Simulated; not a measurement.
# HgW2: one candidate structure

Where does HgW2 go from the start given, cadmium chloride type (R-3m, No. 166)?

Program: an electronic-structure code. Level of theory: DFT PBE, scalar-relativistic, plane waves, PAW. These are calculated values, not measurements.

## (1) The starting structure

It takes space group R-3m (No. 166, trigonal). The conventional cell has a = 3.561 Å, b = 3.561 Å, c = 16.134 Å, α = 90.00°, β = 90.00°, γ = 120.00°. Hg (site symmetry -3m) has 6 W at 2.46 Å as nearest neighbours. W (site symmetry 3m) has 3 Hg at 2.46 Å as nearest neighbours.

Structure file:

```cif
data_structure
_symmetry_space_group_name_H-M 'P 1'
_symmetry_Int_Tables_number 1
_cell_length_a 5.7576
_cell_length_b 5.7576
_cell_length_c 5.7576
_cell_angle_alpha 36.030
_cell_angle_beta 36.030
_cell_angle_gamma 36.030
_cell_volume 59.07
loop_
_atom_site_label
_atom_site_type_symbol
_atom_site_fract_x
_atom_site_fract_y
_atom_site_fract_z
_atom_site_occupancy
Hg1 Hg 0.00000 0.00000 0.00000 1
W1 W 0.75000 0.75000 0.75000 1
W2 W 0.25000 0.25000 0.25000 1
```

## (2) A first look at the start

input.yaml reads:

```yaml
crystal:
  lattice:
    - [1.7806368, 1.0280511358, 5.3779786457]
    - [-1.7806368, 1.0280511358, 5.3779786457]
    - [0.0, -2.0561022716, 5.3779786457]
  atoms:
    - { symbol: Hg, position: [0.0, 0.0, 0.0] }
    - { symbol: W, position: [0.75, 0.75, 0.75] }
    - { symbol: W, position: [0.25, 0.25, 0.25] }
basis:
  ecutwfc: 420
kpoints:
  mp_grid: { grid: [6, 6, 6] }
hamiltonian:
  xc: pbe
scf:
  occupations: { method: gaussian, width: 0.1 }
  lower_state_search: "off"
output:
  forces: true
  stress: true
  eigenvalues: true
```

Command:

```sh
$ dft run input.yaml --threads 1 --pin off --max-ram 2560MiB --backend cpu --events-out ev --progress --plain --runs-dir out
```

Standard output, shortened:

```text
Warning: RAYON_NUM_THREADS=1 ignored (pool sized by the plan → 1); use --threads N
[...]
Pseudopotentials: kind: paw
Pseudopotential: Hg, paw, valence charge 20, recommended cutoff 420 eV (normal), Hg.paw
Pseudopotential: W, paw, valence charge 14, recommended cutoff 420 eV (normal), W.paw
Functional definition: PBE
[...]
Crystal: 3 atoms, lattice volume = 59.069 Å³
Basis set: ecut = 420 eV, 1163 PW (Γ), FFT grids on a1−a3, a2−a3, a3, exchange–correlation on 48×48×80 points (8 copies of the dense FFT grid, shifted against one another)
Bands: 29, of which v1, the nominal top of the filled ones, is band 24 counted from 1 (23 counted from 0)
Symmetry: 12 space group operations
[...]
SCF iter   7: F=-34573.552002 eV  HF=-34573.552003 eV  |F-HF|=9.75e-10  |Δ(HF+E_count)|=   8.14e-9  Δρ=4.43e-6  dr2=1.19e-8  ethr=2.08e-10  ⟨swp⟩=6.6  Hψ=3554  notcnv=0
[...]
SCF converged after 7 iterations
Free energy (F): -34573.552002 eV
[...]
E sigma→0 (E₀):  -34573.543630 eV
Entropy (-TS):   -0.016746 eV (-5.582 meV/atom)
Fermi energy:    17.984582 eV
[...]
--- Forces (eV/Å), atoms counted from 1 ---
  atom   1  Hg    -0.00000000     0.00000000     0.00000000
  atom   2  W      0.00000000     0.00000000     7.58029307
  atom   3  W      0.00000000    -0.00000000    -7.58029307
[...]
--- Stress (GPa, compression-positive) ---
       32.555647       0.000000       0.000000
        0.000000      32.555647       0.000000
        0.000000       0.000000      20.362347
  P = ⅓ Tr σ = 28.4912 GPa (284.912 kbar)
--- Band table (eV; the first three rows and the last of 32) ---
[...]
```

Run time: 1.4 s. Hardware: 1 thread of Intel Xeon 6975P-C (Granite Rapids), shared host; peak memory 0.38 GiB.

The probe gives pressure 28.5 GPa, largest force 7.58 eV/Å, gap on this mesh none (metal). With stress or forces this large, a rough relaxation on a coarse mesh goes ahead of the careful one.

(Continued in part 2 of 3.)
